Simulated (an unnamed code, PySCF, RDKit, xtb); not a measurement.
# HfH4SeO3: ranking a sample of isomers, part 2 of 2

Which of a sample of isomers of HfH4SeO3 is the most stable in the gas at 298.15 K, and what are its properties? The sample is small against all isomers, and the most stable one of this formula need not be in it. One structure proposed beforehand is put among the starts (marked given), to see whether the search confirms or beats it.

xtb, the unnamed code and PySCF; isolated molecules.

### 11 c116t at CCSD(T)/def2-SVP

Contents of input.yaml:

```yaml
crystal:
  periodic: [false, false, false]
  atoms:
    - {symbol: Hf, position_ang: [0.107806, -0.177706, 0.072034]}
    - {symbol: O, position_ang: [-0.404625, 1.084133, -1.290805]}
    - {symbol: O, position_ang: [1.984580, -0.523263, 0.338034]}
    - {symbol: O, position_ang: [-0.671984, -1.861544, -0.445687]}
    - {symbol: Se, position_ang: [-0.013567, 1.713726, 2.117469]}
    - {symbol: H, position_ang: [-0.545840, 1.573338, -2.098256]}
    - {symbol: H, position_ang: [2.909793, -0.742976, 0.254716]}
    - {symbol: H, position_ang: [-1.154162, -2.679194, -0.543778]}
    - {symbol: H, position_ang: [-0.999427, -0.158612, 1.714861]}
basis:
  gaussian: {orbitals: def2-SVP}
magnetization: {spin_polarized: true, initial_magnetization: 2}
correlation: {method: ccsd_t, frozen_orbitals: {H: 0, Se: 9, O: 1, Hf: 0}}
scf: {omitted_lower_state_checks: [cluster_reference]}
```

The run is started by

```
$ dft run input.yaml --threads 2 --pin off --max-ram 6090MiB --events-out events.jsonl --progress --plain --runs-dir runs
```

The log of the run, cut to the lines that bear on the results:

```text
Warning: RAYON_NUM_THREADS=2 ignored (pool sized by the plan → 2); use --threads N
Functional definition: HF
  name "HF"
[...]
1226 factors; integrals over basis functions are off by at most 9.0e-4 eV
[...]
mean field -72761.07889220 eV, -2673.9203300578 hartree, gradient 2.7e-6 eV, S^2 2.018409; 4 other end points of the search recorded, 0 dependent functions left out
12 core orbitals not correlated: weight in the atoms' cores, before any rotation towards them, 1.000 or more for the frozen orbitals, at most 0.000 for the correlated occupied ones
reference -72761.07889220 eV, -2673.9203300578 hartree; 26, 24 occupied and 88, 90 virtual orbitals, 1226 factors
second order -27.41446113 eV of doubles, -0.00000000 eV of singles
cycle   1  -27.01057635 eV  change    4.0e-1 eV  update   1.5e-1
[...]
cycle  13  -27.90292834 eV  change    1.1e-5 eV  update   1.5e-5
perturbative correction -0.74535102 eV, -0.0273911447 hartree
Total energy: -72789.72717156 eV, -2674.9731349058 hartree
Checks for a lower state left out: cluster_reference
```

Run time: 4.4 min. Hardware: 2 threads of Arm Neoverse V2, shared host; peak memory 2.3 GiB.

### 12 Putting it together

Energies in kcal/mol from c116; G adds the thermal terms to the CCSD(T)/def2-SVP + MP2/def2-TZVPP - MP2/def2-SVP energy.

```csv
label,SMILES,spin,PBE0-D4/def2-SVP,HF/def2-SVP,MP2/def2-SVP,CCSD(T)/def2-SVP + MP2/def2-TZVPP - MP2/def2-SVP,G,share at equilibrium,T1
c116,[OH][Hf]([OH])([OH])[SeH] ‡,singlet,0.0,0.0,0.0,0.0,0.0,100.0 %,0.015
c116t,[OH][HfH]([OH])([OH])[Se] ‡,triplet,69.6,60.0,73.7,72.2,72.7,< 0.1 %,0.016
```

‡ marks the bonded skeleton alone, with all bonds drawn single: no Lewis structure was assigned that passes a check against the bond lengths.

Lowest found: c116, `[OH][Hf]([OH])([OH])[SeH]` ‡, a singlet. Bond lengths: Hf1–O2 1.919 Å, Hf1–O3 1.916 Å, Hf1–O4 1.919 Å, Hf1–Se5 2.613 Å, O2–H6 0.954 Å, O3–H7 0.955 Å, O4–H8 0.954 Å, Se5–H9 1.474 Å. Angles: O2–Hf1–O3 112.5°, O2–Hf1–O4 109.3°, O2–Hf1–Se5 109.2°, O3–Hf1–O4 112.5°, O3–Hf1–Se5 104.1°, O4–Hf1–Se5 109.2°, Hf1–O2–H6 176.8°, Hf1–O3–H7 170.4°, Hf1–O4–H8 176.9°, Hf1–Se5–H9 90.7°.

```xyz
9

Hf    0.3035   -0.2200   -0.0079
O    -0.2911    0.7731   -1.5383
O     2.2132   -0.2701    0.1364
O    -0.4745   -1.9736   -0.0502
Se   -0.4663    1.0090    2.1652
H    -0.5394    1.2568   -2.3222
H     3.1601   -0.3709    0.0671
H    -0.8156   -2.8638   -0.0866
H    -1.8774    0.8874    1.7552
```

‡ marks the bonded skeleton alone, with all bonds drawn single: no Lewis structure was assigned that passes a check against the bond lengths.

### 13 Density, orbitals and dipole (PBE0/def2-TZVPD)

Contents of input.yaml:

```yaml
basis:
  gaussian:
    orbitals: def2-TZVPD
crystal:
  periodic: [false, false, false]
  atoms:
    - {symbol: Hf, position_ang: [0.303485, -0.220033, -0.007863]}
    - {symbol: O, position_ang: [-0.291091, 0.773067, -1.538341]}
    - {symbol: O, position_ang: [2.213241, -0.270118, 0.136432]}
    - {symbol: O, position_ang: [-0.474524, -1.973583, -0.050205]}
    - {symbol: Se, position_ang: [-0.466308, 1.009043, 2.165160]}
    - {symbol: H, position_ang: [-0.539384, 1.256843, -2.322238]}
    - {symbol: H, position_ang: [3.160134, -0.370866, 0.067062]}
    - {symbol: H, position_ang: [-0.815620, -2.863810, -0.086625]}
    - {symbol: H, position_ang: [-1.877359, 0.887359, 1.755206]}
hamiltonian:
  xc: {name: PBE0}
output:
  forces: true
  orbitals: {seedname: orbitals}
```

The run is started by

```
$ dft run input.yaml --threads 2 --pin off --max-ram 6090MiB --events-out events.jsonl --progress --plain --runs-dir runs
```

The log of the run, cut to the lines that bear on the results:

```text
Warning: RAYON_NUM_THREADS=2 ignored (pool sized by the plan → 2); use --threads N
[... 2 set-up lines as earlier in the session ...]
[...]
1648 factors; their error is unknown
[...]
mean field -72857.83040166 eV, -2677.4758824498 hartree, gradient 4.1e-5 eV, S^2 0.000000; 0 other end points of the search recorded, 0 dependent functions left out
[...]
reference -72857.83045869 eV, -2677.4758845458 hartree; 37, 37 occupied and 219, 219 virtual orbitals, 1648 factors
Total energy: -72857.83045869 eV, -2677.4758845458 hartree
Atom 0 at     0.303485    -0.220033    -0.007863 Å, force     0.004169    -0.065124    -0.119376 eV/Å
Atom 1 at    -0.291091     0.773067    -1.538341 Å, force    -0.001889     0.008319    -0.037637 eV/Å
Atom 2 at     2.213241    -0.270118     0.136432 Å, force     0.056179    -0.007150    -0.006397 eV/Å
Atom 3 at    -0.474524    -1.973583    -0.050205 Å, force    -0.005115    -0.035947    -0.013786 eV/Å
Atom 4 at    -0.466308     1.009043     2.165160 Å, force    -0.058741     0.020420     0.029374 eV/Å
Atom 5 at    -0.539384     1.256843    -2.322238 Å, force     0.051544    -0.086749     0.134550 eV/Å
Atom 6 at     3.160134    -0.370866     0.067062 Å, force    -0.170938     0.009939    -0.002663 eV/Å
Atom 7 at    -0.815620    -2.863810    -0.086625 Å, force     0.067845     0.153877     0.003785 eV/Å
Atom 8 at    -1.877359     0.887359     1.755206 Å, force     0.056945     0.002416     0.012151 eV/Å
Dipole moment:     0.154237    -0.338366    -0.605622 e Å
```

Run time: 17 s. Hardware: 2 threads of Arm Neoverse V2, shared host; peak memory 0.89 GiB.

### 14 Electronic excitations (TD-PBE0/def2-SVPD)

An in-house driver calls PySCF's response routines at TD-PBE0/def2-SVPD; it has no typed input.

The log of the run:

```text
coarse grid: 41600 points
cycle   1  E = -2676.4298203728  dE = -1.320e+01  |g| = 1.426e+00  |ddm| = 8.211e+00
cycle   2  E = -2675.7740134853  dE =  6.558e-01  |g| = 2.258e+00  |ddm| = 3.358e+00
cycle   3  E = -2676.8978264711  dE = -1.124e+00  |g| = 2.808e-01  |ddm| = 2.007e+00
cycle   4  E = -2676.9074269881  dE = -9.601e-03  |g| = 1.969e-01  |ddm| = 5.175e-01
cycle   5  E = -2676.9174930360  dE = -1.007e-02  |g| = 1.770e-02  |ddm| = 2.183e-01
cycle   6  E = -2676.9175486602  dE = -5.562e-05  |g| = 5.918e-03  |ddm| = 2.936e-02
cycle   7  E = -2676.9175552358  dE = -6.576e-06  |g| = 2.378e-03  |ddm| = 9.229e-03
final grid: 83560 points
cycle   8  E = -2676.9176321920  dE =  2.514e-06  |g| = 4.398e-03  |ddm| = 5.339e-03
cycle   9  E = -2676.9176225755  dE =  9.616e-06  |g| = 8.289e-03  |ddm| = 8.864e-03
cycle  10  E = -2676.9176360022  dE = -1.343e-05  |g| = 1.668e-04  |ddm| = 5.655e-03
cycle  11  E = -2676.9176360097  dE = -7.476e-09  |g| = 2.745e-05  |ddm| = 2.844e-04
cycle  12  E = -2676.9176360099  dE = -1.642e-10  |g| = 9.069e-06  |ddm| = 4.009e-05
converged SCF energy = -2676.9176360099

Static polarisability (au): isotropic 82.963, principal 76.256 76.830 95.803

Singlet excitations
state   eV       nm        f      main configurations
  1   4.8055    258.0   0.00094   H->L+1 0.75, H->L 0.24
  2   5.1861    239.1   0.03596   H->L 0.68, H->L+1 0.23
  3   5.6245    220.4   0.04208   H->L+2 0.68, H->L+3 0.17, H-1->L+1 0.09
  4   5.6249    220.4   0.00972   H->L+3 0.74, H->L+2 0.15
  5   6.0814    203.9   0.00663   H-1->L+1 0.47, H-1->L 0.36
  6   6.1083    203.0   0.00134   H->L+6 0.85
  7   6.2279    199.1   0.00430   H->L+4 0.93
  8   6.2351    198.8   0.00095   H->L+5 0.83, H->L+8 0.08

Triplet excitations (Tamm-Dancoff, eV): 4.5640 4.9724 5.0048
```

The roots found:

```csv
excited state,energy (eV),strength
1,4.806,0.0009
2,5.186,0.0360
3,5.625,0.0421
4,5.625,0.0097
5,6.081,0.0066
6,6.108,0.0013
7,6.228,0.0043
8,6.235,0.0009
```

### 15 The cation at the same geometry (PBE0/def2-TZVPD)

Changes to input.yaml since step 13:

```diff
@@ -1,4 +1 @@
-basis:
-  gaussian:
-    orbitals: def2-TZVPD
 crystal:
@@ -15,6 +12,6 @@
     - {symbol: H, position_ang: [-1.877359, 0.887359, 1.755206]}
-hamiltonian:
-  xc: {name: PBE0}
-output:
-  forces: true
-  orbitals: {seedname: orbitals}
+basis:
+  gaussian: {orbitals: def2-TZVPD}
+total_charge: 1
+magnetization: {spin_polarized: true, initial_magnetization: 1}
+hamiltonian: {xc: pbe0}
```

The run is started by

```
$ dft run input.yaml --threads 2 --pin off --max-ram 6090MiB --events-out events.jsonl --progress --plain --runs-dir runs
```

The log of the run:

```text
Warning: RAYON_NUM_THREADS=2 ignored (pool sized by the plan → 2); use --threads N
[... 2 set-up lines as earlier in the session ...]
  parameter a = 0.25
  parameter kappa = 0.804
  parameter beta = 0.06672455060314922
  exchange = (1 - a)*pbe_x(kappa = kappa, mu = beta*pi^2/3) + a*exact_x
  correlation = pbe_c(beta = beta)
1648 factors; their error is unknown
mean field evaluation 1: about -72820.3806 eV, gradient 9.4e1 eV
mean field evaluation 2: about -72565.6523 eV, gradient 2.2e2 eV
mean field evaluation 4: about -72848.3880 eV, gradient 1.1e1 eV
mean field evaluation 8: about -72848.8032 eV, gradient 1.3e-1 eV
mean field evaluation 16: about -72849.1165 eV, gradient 9.3e-4 eV
mean field -72849.11652759 eV, -2677.1556534844 hartree, gradient 6.3e-5 eV, S^2 0.754648; 2 other end points of the search recorded, 0 dependent functions left out
reference -72849.11657670 eV, -2677.1556552891 hartree; 37, 36 occupied and 219, 220 virtual orbitals, 1648 factors
Total energy: -72849.11657670 eV, -2677.1556552891 hartree
```

Wall time 28 s (2 threads of Arm Neoverse V2, shared host); peak memory 1.1 GiB.

Difference from the parent: 8.71 eV.

### 16 The anion at the same geometry (PBE0/def2-TZVPD)

Changes to input.yaml since step 15:

```diff
@@ -13,5 +13,11 @@
 basis:
-  gaussian: {orbitals: def2-TZVPD}
-total_charge: 1
-magnetization: {spin_polarized: true, initial_magnetization: 1}
-hamiltonian: {xc: pbe0}
+  gaussian:
+    orbitals: def2-TZVPD
+hamiltonian:
+  xc: pbe0
+scf:
+  lower_state_search: "off"
+magnetization:
+  spin_polarized: true
+  initial_magnetization: 1
+total_charge: -1
```

The run is started by

```
$ dft run input.yaml --threads 2 --pin off --max-ram 6090MiB --events-out events.jsonl --progress --plain --runs-dir runs
```

The log of the run, cut to the lines that bear on the results:

```text
Warning: RAYON_NUM_THREADS=2 ignored (pool sized by the plan → 2); use --threads N
[... 2 set-up lines as earlier in the session ...]
[...]
1648 factors; their error is unknown
[...]
mean field -72857.40159175 eV, -2677.4601239765 hartree, gradient 5.5e-6 eV, S^2 0.750291; 0 other end points of the search recorded, 0 dependent functions left out
reference -72857.40163077 eV, -2677.4601254103 hartree; 38, 37 occupied and 218, 219 virtual orbitals, 1648 factors
Total energy: -72857.40163077 eV, -2677.4601254103 hartree
Checks for a lower state left out: stability, starts, cluster_reference, orbital_swaps, neighbouring_geometries, increment
```

Run time: 22 s. Hardware: 2 threads of Arm Neoverse V2, shared host; peak memory 0.97 GiB.

Parent less the species with the added electron: -0.43 eV. In this basis the extra electron isn't bound at this geometry, so the number hangs on the basis; a diffuse state bound by the dipole can't be described by it.

### 17 The triplet at the same geometry (PBE0/def2-TZVPD)

Changes to input.yaml since step 16:

```diff
@@ -13,11 +13,4 @@
 basis:
-  gaussian:
-    orbitals: def2-TZVPD
-hamiltonian:
-  xc: pbe0
-scf:
-  lower_state_search: "off"
-magnetization:
-  spin_polarized: true
-  initial_magnetization: 1
-total_charge: -1
+  gaussian: {orbitals: def2-TZVPD}
+magnetization: {spin_polarized: true, initial_magnetization: 2}
+hamiltonian: {xc: pbe0}
```

The run is started by

```
$ dft run input.yaml --threads 2 --pin off --max-ram 6090MiB --events-out events.jsonl --progress --plain --runs-dir runs
```

The log of the run, cut to the lines that bear on the results:

```text
Warning: RAYON_NUM_THREADS=2 ignored (pool sized by the plan → 2); use --threads N
[... 7 set-up lines as earlier in the session ...]
1648 factors; their error is unknown
mean field evaluation 1: about -72835.0034 eV, gradient 7.3e1 eV
mean field evaluation 2: about -72685.9843 eV, gradient 1.8e2 eV
mean field evaluation 4: about -72851.1700 eV, gradient 2.0e1 eV
mean field evaluation 8: about -72852.8676 eV, gradient 4.8e-1 eV
mean field evaluation 16: about -72853.1920 eV, gradient 1.6e-2 eV
mean field evaluation 32: about -72853.1920 eV, gradient 1.2e-5 eV
mean field -72853.19203110 eV, -2677.3054254756 hartree, gradient 7.1e-6 eV, S^2 2.005464; 7 other end points of the search recorded, 0 dependent functions left out
reference -72853.19209499 eV, -2677.3054278236 hartree; 38, 36 occupied and 218, 220 virtual orbitals, 1648 factors
Total energy: -72853.19209499 eV, -2677.3054278236 hartree
```

It took 54 s on 2 threads of Arm Neoverse V2, shared host; peak memory 1.1 GiB.

It lies 4.64 eV above the singlet.

### 18 What came out

This closing draws on all 2 parts.

| quantity | value |
| --- | --- |
| lowest structure found | [OH][Hf]([OH])([OH])[SeH] ‡, singlet |
| next finalist | [OH][HfH]([OH])([OH])[Se] ‡, triplet, 72.7 kcal/mol higher in G |
| share at equilibrium, among the finalists | 100.0 % |
| funnel | 8 starts, 4 minima at GFN2-xTB from these starts (5 with those found later), 5 screening runs, 3 relaxed, 2 ranked |
| dipole moment (PBE0/def2-TZVPD) | 3.41 D |
| HOMO energy (PBE0/def2-TZVPD) | -6.62 eV |
| LUMO energy (PBE0/def2-TZVPD) | -0.51 eV |
| HOMO–LUMO gap (PBE0/def2-TZVPD) | 6.11 eV |
| lowest excitation (TD-PBE0/def2-SVPD) | 4.81 eV (f = 0.001) |
| lowest triplet excitation, same level, Tamm-Dancoff | 4.56 eV |
| vertical ionisation energy | 8.71 eV |
| vertical electron affinity | -0.43 eV (unbound: the value depends on the basis) |
| vertical triplet less singlet | +4.64 eV |

The search ends on `[OH][Hf]([OH])([OH])[SeH]` ‡. The margin of 72.7 kcal/mol over the next finalist is beyond the usual error of the last level; it says nothing of structures that weren't ranked. PBE0-D4/def2-SVP, HF/def2-SVP and MP2/def2-SVP already put its bonding pattern lowest among the structures in one piece. Spin-orbit coupling, which matters for elements this heavy, is left out. The structure proposed beforehand is the winner. Lowest found is not proven lowest: the search is finite, and each finalist counts with one conformer. Only 1 drawn pattern was tried, so whole families of isomers are missing, and the result ranks this sample alone. The lowest isomer need not be the one that is made and kept in a bottle, which depends on barriers.

‡ marks the bonded skeleton alone, with all bonds drawn single: no Lewis structure was assigned that passes a check against the bond lengths.
